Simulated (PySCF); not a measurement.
# C3H8BGa: NMR shifts at several levels of theory

Aim: compute the NMR shifts of C3H8BGa (`B[CH2][GaH][CH]=C`) at several levels, and see how far they spread and what each costs.

Programs: PySCF 2.14.0, with density-fitted response routines of our own. Each step states its level of theory. These are calculated values for one molecule in the gas phase, unless marked as measured. Atoms are numbered from 0 throughout.

1 further run of the same task is left out (for a known fault of the program). Runs told in other sessions of the task aren't counted.

## Step 1: The molecule as given

13 atoms, charge 0, multiplicity 1; geometry from: PBE0-D3(BJ)/def2-SVP.

Bonds of the start (Å): B0–C1 1.52, C1–Ga2 2.02, Ga2–C3 1.95, C3–C4 1.34, B0–H5 1.21, B0–H6 1.21, C1–H7 1.10, C1–H8 1.10, Ga2–H9 1.57, C3–H10 1.10, C4–H11 1.10, C4–H12 1.10.

## Step 2: Nuclear shieldings: PBE0/pcSseg-1

Job settings and geometry (Å):

```
{"job": {"kind": "nmr", "xc": "PBE0", "basis": "pcSseg-1", "pop": false}, "charge": 0, "multiplicity": 1}
B     -1.715030    -0.535433    -0.955161
C     -1.092915    -1.158740     0.280895
Ga    -0.242653     0.460787     1.127263
C      1.492028     1.022117     0.442745
C      1.987441     0.506845    -0.692790
H     -1.099018    -0.467680    -1.998566
H     -2.805935    -0.005382    -0.904104
H     -1.778407    -1.498243     1.071562
H     -0.245726    -1.844104     0.123486
H     -0.977026     1.145427     2.332702
H      2.084204     1.789653     0.957881
H      2.949458     0.826275    -1.113697
H      1.449851    -0.258273    -1.266479
```

Method: GIAO PBE0/pcSseg-1 NMR shielding, non-relativistic, gas phase.

Run with:

```bash
$ OMP_NUM_THREADS=1 python probes_run.py task.json out
```

One launch serves the whole session: the jobs run in the order shown.

The program printed:

```text
coarse grid: 47912 points
cycle   1  E = -2068.0085467565  dE = -3.693e-01  |g| = 1.041e+00  |ddm| = 3.216e+00
cycle   2  E = -2067.9313514555  dE =  7.720e-02  |g| = 1.251e+00  |ddm| = 1.254e+00
cycle   3  E = -2068.1222457781  dE = -1.909e-01  |g| = 7.334e-02  |ddm| = 8.084e-01
cycle   4  E = -2068.1229090025  dE = -6.632e-04  |g| = 2.827e-02  |ddm| = 7.592e-02
cycle   5  E = -2068.1231163739  dE = -2.074e-04  |g| = 8.579e-03  |ddm| = 2.766e-02
cycle   6  E = -2068.1231350742  dE = -1.870e-05  |g| = 1.446e-03  |ddm| = 7.432e-03
cycle   7  E = -2068.1231356966  dE = -6.223e-07  |g| = 3.426e-04  |ddm| = 1.696e-03
final grid: 101104 points
cycle   8  E = -2068.1231210606  dE = -4.880e-08  |g| = 3.652e-04  |ddm| = 1.534e-03
cycle   9  E = -2068.1231210340  dE =  2.655e-08  |g| = 4.916e-04  |ddm| = 8.529e-04
cycle  10  E = -2068.1231211020  dE = -6.793e-08  |g| = 9.088e-05  |ddm| = 4.608e-04
cycle  11  E = -2068.1231211040  dE = -2.087e-09  |g| = 8.642e-06  |ddm| = 6.980e-05
cycle  12  E = -2068.1231211041  dE = -8.640e-12  |g| = 4.718e-06  |ddm| = 9.861e-06
converged SCF energy = -2068.1231211041

GIAO shielding tensors (ppm)
atom      isotropic    diamagn.    paramagn.     s11        s22        s33       span
  0 B       31.724     192.398    -160.675    -47.548      9.038    133.681    181.228
  1 C      126.685     257.457    -130.773     24.620    156.829    198.605    173.985
  2 Ga    1118.209    2639.758   -1521.549    956.171   1095.324   1303.133    346.962
  3 C       28.747     261.066    -232.320    -94.027      3.914    176.353    270.380
  4 C       30.639     256.252    -225.613    -98.000     29.910    160.006    258.006
  5 H       24.092      29.751      -5.659     18.105     25.330     28.841     10.736
  6 H       24.415      28.945      -4.529     18.845     26.014     28.388      9.543
  7 H       27.440      29.931      -2.491     24.682     25.563     32.074      7.392
  8 H       27.809      32.465      -4.657     25.265     25.476     32.685      7.420
  9 H       25.047      28.683      -3.636     20.124     20.425     34.592     14.468
 10 H       24.183      30.269      -6.086     21.737     23.871     26.942      5.205
 11 H       24.103      28.414      -4.311     21.572     23.600     27.138      5.566
 12 H       24.431      33.353      -8.922     21.204     23.261     28.828      7.623
```

Run time: 14 s. Hardware: 1 thread of Arm Neoverse V1, shared host; peak memory 0.82 GiB.

The references, computed at this level on geometries of the same kind, shield at (ppm): 1H TMS 31.27, 13C TMS 184.4, 11B BF3·OEt2 100.7, 71Ga GaH4- 1710. Their shielding less the atom's gives the shift. The references are single molecules in the gas phase. Shifts against hydride references such as AlH4− lie on their own scale. Atoms listed in one row are averaged.

| atoms | environment | σ (ppm) | δ (ppm) |
| --- | --- | --- | --- |
| C3 | alkene CH | 28.7 | 155.7 |
| C4 | terminal =CH2 carbon | 30.6 | 153.8 |
| C1 | sp3 CH2 bonded to B and Ga | 126.7 | 57.7 |
| H11 | hydrogen on a terminal =CH2 carbon | 24.10 | 7.16 |
| H10 | hydrogen on an alkene CH | 24.18 | 7.08 |
| H5, H6 | hydrogen on a boron bonded to C | 24.25 | 7.01 |
| H12 | hydrogen on a terminal =CH2 carbon | 24.43 | 6.84 |
| H9 | hydrogen on a Ga bonded to 2 C | 25.05 | 6.22 |
| H7, H8 | hydrogen on an sp3 CH2 bonded to B and Ga | 27.62 | 3.64 |
| B0 | boron bonded to C, 2 H | 31.7 | 69.0 |
| Ga2 | Ga bonded to 2 C, H | 1118 | 592 |

## Step 3: NMR shieldings: mPW1PW91/pcSseg-1

The job, as its differences from that of step 2:

```diff
@@ -1,2 +1,2 @@
-{"job": {"kind": "nmr", "xc": "PBE0", "basis": "pcSseg-1", "pop": false}, "charge": 0, "multiplicity": 1}
+{"job": {"kind": "nmr", "xc": "mPW1PW91", "basis": "pcSseg-1", "pop": false}, "charge": 0, "multiplicity": 1}
 B     -1.715030    -0.535433    -0.955161
```

Level: GIAO mPW1PW91/pcSseg-1 NMR shielding, non-relativistic, gas phase.

The program printed:

```text
coarse grid: 47912 points
cycle   1  E = -2068.5768274936  dE = -3.689e-01  |g| = 1.030e+00  |ddm| = 3.215e+00
cycle   2  E = -2068.5006298296  dE =  7.620e-02  |g| = 1.240e+00  |ddm| = 1.251e+00
cycle   3  E = -2068.6898484222  dE = -1.892e-01  |g| = 7.270e-02  |ddm| = 8.048e-01
cycle   4  E = -2068.6904933150  dE = -6.449e-04  |g| = 2.760e-02  |ddm| = 7.418e-02
cycle   5  E = -2068.6906883957  dE = -1.951e-04  |g| = 8.662e-03  |ddm| = 2.724e-02
cycle   6  E = -2068.6907074725  dE = -1.908e-05  |g| = 1.474e-03  |ddm| = 7.436e-03
cycle   7  E = -2068.6907081182  dE = -6.457e-07  |g| = 3.304e-04  |ddm| = 1.716e-03
final grid: 101104 points
cycle   8  E = -2068.6906742364  dE = -5.771e-08  |g| = 3.534e-04  |ddm| = 1.628e-03
cycle   9  E = -2068.6906742123  dE =  2.416e-08  |g| = 4.672e-04  |ddm| = 8.312e-04
cycle  10  E = -2068.6906742765  dE = -6.426e-08  |g| = 9.492e-05  |ddm| = 4.500e-04
cycle  11  E = -2068.6906742788  dE = -2.242e-09  |g| = 6.786e-06  |ddm| = 7.210e-05
cycle  12  E = -2068.6906742788  dE = -5.457e-12  |g| = 4.916e-06  |ddm| = 9.324e-06
converged SCF energy = -2068.6906742788

GIAO shielding tensors (ppm)
atom      isotropic    diamagn.    paramagn.     s11        s22        s33       span
  0 B       32.276     192.306    -160.030    -46.503     10.141    133.191    179.694
  1 C      126.538     257.619    -131.081     25.286    156.582    197.745    172.459
  2 Ga    1112.441    2639.961   -1527.520    947.826   1090.664   1298.832    351.007
  3 C       28.124     261.164    -233.040    -94.733      3.721    175.384    270.116
  4 C       29.904     256.229    -226.324    -99.185     29.800    159.098    258.283
  5 H       24.216      29.838      -5.622     18.289     25.428     28.930     10.641
  6 H       24.535      29.030      -4.495     19.012     26.105     28.487      9.475
  7 H       27.552      29.976      -2.425     24.816     25.658     32.181      7.365
  8 H       27.913      32.555      -4.642     25.359     25.621     32.761      7.402
  9 H       25.126      28.756      -3.630     20.202     20.508     34.668     14.466
 10 H       24.272      30.325      -6.054     21.835     23.955     27.025      5.190
 11 H       24.181      28.461      -4.280     21.641     23.678     27.222      5.581
 12 H       24.506      33.410      -8.904     21.278     23.328     28.910      7.631
```

Wall time 14 s (1 thread of Arm Neoverse V1, shared host); peak memory 0.82 GiB.

This run: δ C3 155.4, C4 153.6, C1 57.0, B0 68.5, H11 7.14, H10 7.05 ppm.

## Step 4: Nuclear shieldings: WP04/pcSseg-1

The job, as its differences from that of step 3:

```diff
@@ -1,2 +1,2 @@
-{"job": {"kind": "nmr", "xc": "mPW1PW91", "basis": "pcSseg-1", "pop": false}, "charge": 0, "multiplicity": 1}
+{"job": {"kind": "nmr", "xc": "WP04", "basis": "pcSseg-1", "pop": false}, "charge": 0, "multiplicity": 1}
 B     -1.715030    -0.535433    -0.955161
```

With the program's defaults for keys left out, this is: GIAO WP04/pcSseg-1 NMR shielding, non-relativistic, gas phase.

The program printed:

```text
coarse grid: 47912 points
cycle   1  E = -2083.0204294442  dE = -4.171e-01  |g| = 7.846e-01  |ddm| = 3.267e+00
cycle   2  E = -2082.8736176918  dE =  1.468e-01  |g| = 1.072e+00  |ddm| = 1.464e+00
cycle   3  E = -2083.1601997952  dE = -2.866e-01  |g| = 9.626e-02  |ddm| = 9.813e-01
cycle   4  E = -2083.1614058253  dE = -1.206e-03  |g| = 5.531e-02  |ddm| = 1.138e-01
cycle   5  E = -2083.1619319694  dE = -5.261e-04  |g| = 2.047e-02  |ddm| = 4.838e-02
cycle   6  E = -2083.1620385144  dE = -1.065e-04  |g| = 5.787e-03  |ddm| = 1.801e-02
cycle   7  E = -2083.1620470317  dE = -8.517e-06  |g| = 1.166e-03  |ddm| = 5.478e-03
final grid: 101104 points
cycle   8  E = -2083.1620098283  dE =  2.794e-07  |g| = 1.813e-03  |ddm| = 3.346e-03
cycle   9  E = -2083.1620083624  dE =  1.466e-06  |g| = 3.094e-03  |ddm| = 3.584e-03
cycle  10  E = -2083.1620104858  dE = -2.123e-06  |g| = 4.691e-04  |ddm| = 2.284e-03
cycle  11  E = -2083.1620105382  dE = -5.242e-08  |g| = 4.648e-05  |ddm| = 3.533e-04
cycle  12  E = -2083.1620105389  dE = -7.030e-10  |g| = 9.652e-06  |ddm| = 6.002e-05
converged SCF energy = -2083.1620105389

GIAO shielding tensors (ppm)
atom      isotropic    diamagn.    paramagn.     s11        s22        s33       span
  0 B       30.162     193.317    -163.154    -45.136     12.344    123.279    168.416
  1 C      123.124     259.082    -135.958     33.985    149.787    185.599    151.613
  2 Ga    1149.699    2646.125   -1496.426    988.744   1155.393   1304.960    316.216
  3 C       18.450     262.029    -243.579   -105.347     -1.645    162.342    267.689
  4 C       22.615     257.111    -234.496   -107.289     27.434    147.698    254.987
  5 H       25.448      31.166      -5.718     20.147     26.422     29.774      9.627
  6 H       25.712      29.814      -4.102     20.692     27.036     29.407      8.715
  7 H       28.492      30.149      -1.656     25.996     26.515     32.965      6.969
  8 H       28.751      33.642      -4.891     26.148     26.868     33.237      7.089
  9 H       26.163      29.884      -3.720     21.314     21.470     35.706     14.392
 10 H       24.991      30.503      -5.511     22.382     24.818     27.775      5.393
 11 H       24.919      28.505      -3.586     22.427     24.402     27.930      5.503
 12 H       25.177      34.694      -9.517     22.046     23.983     29.503      7.457
```

Run time: 14 s. Hardware: 1 thread of Arm Neoverse V1, shared host; peak memory 0.86 GiB.

This run: δ C3 154.0, C4 149.8, C1 49.3, B0 65.6, H11 6.64, H10 6.57 ppm.

## Step 5: Nuclear shieldings: B97-2/pcSseg-1

The job, as its differences from that of step 4:

```diff
@@ -1,2 +1,2 @@
-{"job": {"kind": "nmr", "xc": "WP04", "basis": "pcSseg-1", "pop": false}, "charge": 0, "multiplicity": 1}
+{"job": {"kind": "nmr", "xc": "B97-2", "basis": "pcSseg-1", "pop": false}, "charge": 0, "multiplicity": 1}
 B     -1.715030    -0.535433    -0.955161
```

Method: GIAO B97-2/pcSseg-1 NMR shielding, non-relativistic, gas phase.

The program printed:

```text
coarse grid: 47912 points
cycle   1  E = -2068.9093655040  dE = -3.911e-01  |g| = 9.331e-01  |ddm| = 3.215e+00
cycle   2  E = -2068.8323551623  dE =  7.701e-02  |g| = 1.146e+00  |ddm| = 1.223e+00
cycle   3  E = -2069.0121087872  dE = -1.798e-01  |g| = 7.604e-02  |ddm| = 7.949e-01
cycle   4  E = -2069.0128244088  dE = -7.156e-04  |g| = 3.030e-02  |ddm| = 7.904e-02
cycle   5  E = -2069.0130613497  dE = -2.369e-04  |g| = 9.065e-03  |ddm| = 2.963e-02
cycle   6  E = -2069.0130827372  dE = -2.139e-05  |g| = 1.727e-03  |ddm| = 8.165e-03
cycle   7  E = -2069.0130835980  dE = -8.608e-07  |g| = 3.913e-04  |ddm| = 1.960e-03
final grid: 101104 points
cycle   8  E = -2069.0130505190  dE = -4.565e-08  |g| = 4.798e-04  |ddm| = 1.724e-03
cycle   9  E = -2069.0130504697  dE =  4.927e-08  |g| = 6.372e-04  |ddm| = 1.058e-03
cycle  10  E = -2069.0130505842  dE = -1.145e-07  |g| = 1.261e-04  |ddm| = 5.972e-04
cycle  11  E = -2069.0130505882  dE = -4.003e-09  |g| = 9.913e-06  |ddm| = 9.531e-05
cycle  12  E = -2069.0130505883  dE = -2.728e-11  |g| = 4.872e-06  |ddm| = 1.188e-05
converged SCF energy = -2069.0130505883

GIAO shielding tensors (ppm)
atom      isotropic    diamagn.    paramagn.     s11        s22        s33       span
  0 B       36.353     192.525    -156.172    -39.813     16.102    132.771    172.584
  1 C      129.192     257.399    -128.208     32.360    157.807    197.408    165.048
  2 Ga    1126.457    2641.001   -1514.544    964.198   1109.924   1305.249    341.050
  3 C       32.081     260.959    -228.878    -87.561      8.983    174.820    262.382
  4 C       34.003     256.152    -222.149    -91.469     34.579    158.900    250.369
  5 H       24.418      30.063      -5.644     18.673     25.542     29.040     10.368
  6 H       24.729      29.164      -4.435     19.361     26.221     28.605      9.245
  7 H       27.708      29.999      -2.292     24.970     25.816     32.337      7.367
  8 H       28.054      32.677      -4.622     25.479     25.808     32.876      7.397
  9 H       25.241      28.918      -3.676     20.326     20.630     34.767     14.441
 10 H       24.397      30.367      -5.971     22.024     24.105     27.061      5.037
 11 H       24.297      28.499      -4.203     21.801     23.781     27.307      5.506
 12 H       24.626      33.599      -8.973     21.508     23.433     28.937      7.429
```

Wall time 14 s (1 thread of Arm Neoverse V1, shared host); peak memory 0.86 GiB.

This run: δ C3 151.6, C4 149.7, C1 54.5, B0 65.5, H11 7.08, H10 6.98 ppm.

## Step 6: NMR shieldings: BHandHLYP/pcSseg-1

The job, as its differences from that of step 5:

```diff
@@ -1,2 +1,2 @@
-{"job": {"kind": "nmr", "xc": "B97-2", "basis": "pcSseg-1", "pop": false}, "charge": 0, "multiplicity": 1}
+{"job": {"kind": "nmr", "xc": "BHandHLYP", "basis": "pcSseg-1", "pop": false}, "charge": 0, "multiplicity": 1}
 B     -1.715030    -0.535433    -0.955161
```

With the program's defaults for keys left out, this is: GIAO BHandHLYP/pcSseg-1 NMR shielding, non-relativistic, gas phase.

The program printed:

```text
coarse grid: 47912 points
cycle   1  E = -2068.3694855428  dE = -3.170e-01  |g| = 8.003e-01  |ddm| = 3.141e+00
cycle   2  E = -2068.3791722554  dE = -9.687e-03  |g| = 7.704e-01  |ddm| = 8.117e-01
cycle   3  E = -2068.4411624264  dE = -6.199e-02  |g| = 5.485e-02  |ddm| = 4.380e-01
cycle   4  E = -2068.4415059897  dE = -3.436e-04  |g| = 1.351e-02  |ddm| = 4.241e-02
cycle   5  E = -2068.4415489776  dE = -4.299e-05  |g| = 4.478e-03  |ddm| = 1.418e-02
cycle   6  E = -2068.4415543913  dE = -5.414e-06  |g| = 1.529e-03  |ddm| = 5.080e-03
final grid: 101104 points
cycle   7  E = -2068.4415378124  dE =  1.849e-07  |g| = 1.828e-03  |ddm| = 2.742e-03
cycle   8  E = -2068.4415373359  dE =  4.765e-07  |g| = 2.318e-03  |ddm| = 2.996e-03
cycle   9  E = -2068.4415386690  dE = -1.333e-06  |g| = 8.629e-05  |ddm| = 1.648e-03
cycle  10  E = -2068.4415386711  dE = -2.085e-09  |g| = 1.203e-05  |ddm| = 8.369e-05
cycle  11  E = -2068.4415386712  dE = -1.123e-10  |g| = 9.426e-06  |ddm| = 2.808e-05
converged SCF energy = -2068.4415386712

GIAO shielding tensors (ppm)
atom      isotropic    diamagn.    paramagn.     s11        s22        s33       span
  0 B       34.634     191.201    -156.567    -44.679     15.669    132.911    177.590
  1 C      131.599     256.731    -125.131     32.503    162.362    199.934    167.431
  2 Ga    1181.008    2639.589   -1458.581   1016.578   1169.541   1356.906    340.328
  3 C       27.724     261.011    -233.287   -101.843      6.128    178.887    280.730
  4 C       29.207     255.762    -226.555   -108.031     35.417    160.236    268.268
  5 H       24.622      29.979      -5.357     18.976     25.697     29.193     10.217
  6 H       24.903      29.154      -4.251     19.614     26.301     28.794      9.181
  7 H       28.090      30.166      -2.076     25.425     26.031     32.814      7.390
  8 H       28.409      32.668      -4.258     25.645     26.379     33.204      7.559
  9 H       25.535      29.038      -3.503     20.626     20.797     35.182     14.555
 10 H       24.545      30.395      -5.850     22.318     24.038     27.279      4.960
 11 H       24.436      28.457      -4.021     21.800     23.702     27.806      6.006
 12 H       24.751      33.601      -8.850     21.577     23.369     29.307      7.729
```

Wall time 14 s (1 thread of Arm Neoverse V1, shared host); peak memory 0.85 GiB.

This run: δ C3 156.3, C4 154.8, C1 52.4, B0 70.0, H11 7.01, H10 6.90 ppm.

## Step 7: Nuclear shieldings: CAM-B3LYP/pcSseg-1

The job, as its differences from that of step 6:

```diff
@@ -1,2 +1,2 @@
-{"job": {"kind": "nmr", "xc": "BHandHLYP", "basis": "pcSseg-1", "pop": false}, "charge": 0, "multiplicity": 1}
+{"job": {"kind": "nmr", "xc": "CAM-B3LYP", "basis": "pcSseg-1", "pop": false}, "charge": 0, "multiplicity": 1}
 B     -1.715030    -0.535433    -0.955161
```

Level: GIAO CAM-B3LYP/pcSseg-1 NMR shielding, non-relativistic, gas phase.

The program printed:

```text
coarse grid: 47912 points
cycle   1  E = -2068.5044215465  dE = -2.971e-01  |g| = 9.989e-01  |ddm| = 3.156e+00
cycle   2  E = -2068.4903728091  dE =  1.405e-02  |g| = 1.067e+00  |ddm| = 9.918e-01
cycle   3  E = -2068.5999060164  dE = -1.095e-01  |g| = 6.194e-02  |ddm| = 5.678e-01
cycle   4  E = -2068.6002515923  dE = -3.456e-04  |g| = 1.821e-02  |ddm| = 4.582e-02
cycle   5  E = -2068.6003337846  dE = -8.219e-05  |g| = 4.560e-03  |ddm| = 1.707e-02
cycle   6  E = -2068.6003395484  dE = -5.764e-06  |g| = 1.961e-03  |ddm| = 6.544e-03
final grid: 101104 points
cycle   7  E = -2068.6003091725  dE =  3.861e-07  |g| = 2.444e-03  |ddm| = 3.341e-03
cycle   8  E = -2068.6003081937  dE =  9.788e-07  |g| = 3.220e-03  |ddm| = 3.764e-03
cycle   9  E = -2068.6003106211  dE = -2.427e-06  |g| = 1.402e-04  |ddm| = 2.109e-03
cycle  10  E = -2068.6003106263  dE = -5.105e-09  |g| = 1.774e-05  |ddm| = 1.212e-04
cycle  11  E = -2068.6003106264  dE = -1.805e-10  |g| = 1.225e-05  |ddm| = 3.699e-05
converged SCF energy = -2068.6003106264

GIAO shielding tensors (ppm)
atom      isotropic    diamagn.    paramagn.     s11        s22        s33       span
  0 B       26.588     191.983    -165.395    -55.967      3.429    132.303    188.270
  1 C      125.395     256.329    -130.934     21.493    156.867    197.825    176.333
  2 Ga    1079.716    2639.839   -1560.123    895.887   1043.479   1299.782    403.895
  3 C       23.944     259.858    -235.914   -103.601     -0.185    175.617    279.218
  4 C       26.639     255.512    -228.873   -107.484     28.476    158.925    266.409
  5 H       24.231      30.002      -5.770     18.204     25.521     28.969     10.764
  6 H       24.538      29.064      -4.526     18.923     26.166     28.524      9.601
  7 H       27.678      29.936      -2.258     25.081     25.753     32.200      7.119
  8 H       28.034      32.584      -4.550     25.446     25.885     32.772      7.326
  9 H       25.099      28.856      -3.757     20.232     20.496     34.568     14.336
 10 H       24.362      30.043      -5.682     21.988     23.980     27.117      5.129
 11 H       24.295      28.304      -4.009     21.751     23.741     27.393      5.642
 12 H       24.575      33.628      -9.053     21.401     23.372     28.953      7.552
```

Wall time 19 s (1 thread of Arm Neoverse V1, shared host); peak memory 0.85 GiB.

Key values: δ C3 158.5, C4 155.8, C1 57.1, B0 72.8, H11 7.03, H10 6.97 ppm.

## Step 8: Shielding tensors: wB97X-D/pcSseg-1

The job, as its differences from that of step 7:

```diff
@@ -1,2 +1,2 @@
-{"job": {"kind": "nmr", "xc": "CAM-B3LYP", "basis": "pcSseg-1", "pop": false}, "charge": 0, "multiplicity": 1}
+{"job": {"kind": "nmr", "xc": "wB97X-D", "basis": "pcSseg-1", "pop": false}, "charge": 0, "multiplicity": 1}
 B     -1.715030    -0.535433    -0.955161
```

With the program's defaults for keys left out, this is: GIAO wB97X-D/pcSseg-1 NMR shielding, non-relativistic, gas phase.

The program printed:

```text
coarse grid: 47912 points
cycle   1  E = -2068.5032471128  dE = -2.855e-01  |g| = 9.294e-01  |ddm| = 3.137e+00
cycle   2  E = -2068.5069980490  dE = -3.751e-03  |g| = 9.388e-01  |ddm| = 8.900e-01
cycle   3  E = -2068.5867360779  dE = -7.974e-02  |g| = 6.320e-02  |ddm| = 4.786e-01
cycle   4  E = -2068.5871780002  dE = -4.419e-04  |g| = 1.937e-02  |ddm| = 5.579e-02
cycle   5  E = -2068.5872818322  dE = -1.038e-04  |g| = 4.700e-03  |ddm| = 1.978e-02
cycle   6  E = -2068.5872905409  dE = -8.709e-06  |g| = 1.757e-03  |ddm| = 9.061e-03
final grid: 101104 points
cycle   7  E = -2068.5871710646  dE = -1.956e-06  |g| = 1.779e-03  |ddm| = 4.000e-03
cycle   8  E = -2068.5871709985  dE =  6.606e-08  |g| = 1.957e-03  |ddm| = 2.544e-03
cycle   9  E = -2068.5871719197  dE = -9.212e-07  |g| = 1.620e-04  |ddm| = 1.330e-03
cycle  10  E = -2068.5871719278  dE = -8.118e-09  |g| = 5.722e-05  |ddm| = 1.854e-04
cycle  11  E = -2068.5871719302  dE = -2.428e-09  |g| = 2.213e-05  |ddm| = 1.234e-04
cycle  12  E = -2068.5871719305  dE = -2.756e-10  |g| = 9.318e-06  |ddm| = 3.653e-05
converged SCF energy = -2068.5871719305

GIAO shielding tensors (ppm)
atom      isotropic    diamagn.    paramagn.     s11        s22        s33       span
  0 B       34.487     191.830    -157.343    -43.904     13.252    134.112    178.016
  1 C      130.524     257.863    -127.339     31.407    160.279    199.885    168.478
  2 Ga    1096.359    2639.936   -1543.578    916.398   1064.720   1307.958    391.559
  3 C       30.232     261.151    -230.920    -93.387      6.016    178.067    271.453
  4 C       30.089     256.077    -225.987   -101.609     31.764    160.113    261.722
  5 H       24.361      29.911      -5.550     18.533     25.545     29.007     10.474
  6 H       24.662      29.095      -4.433     19.215     26.186     28.586      9.371
  7 H       27.789      30.118      -2.329     25.106     25.835     32.427      7.322
  8 H       28.139      32.750      -4.611     25.487     25.975     32.956      7.469
  9 H       25.198      28.884      -3.686     20.313     20.567     34.713     14.400
 10 H       24.408      30.252      -5.844     22.133     24.022     27.070      4.936
 11 H       24.294      28.453      -4.159     21.694     23.793     27.396      5.702
 12 H       24.561      33.540      -8.980     21.321     23.393     28.968      7.647
```

Wall time 19 s (1 thread of Arm Neoverse V1, shared host); peak memory 0.85 GiB.

Key values: δ C4 154.4, C3 154.3, C1 54.0, B0 67.1, H11 7.09, H10 6.97 ppm.

(Continued in part 2 of 2.)
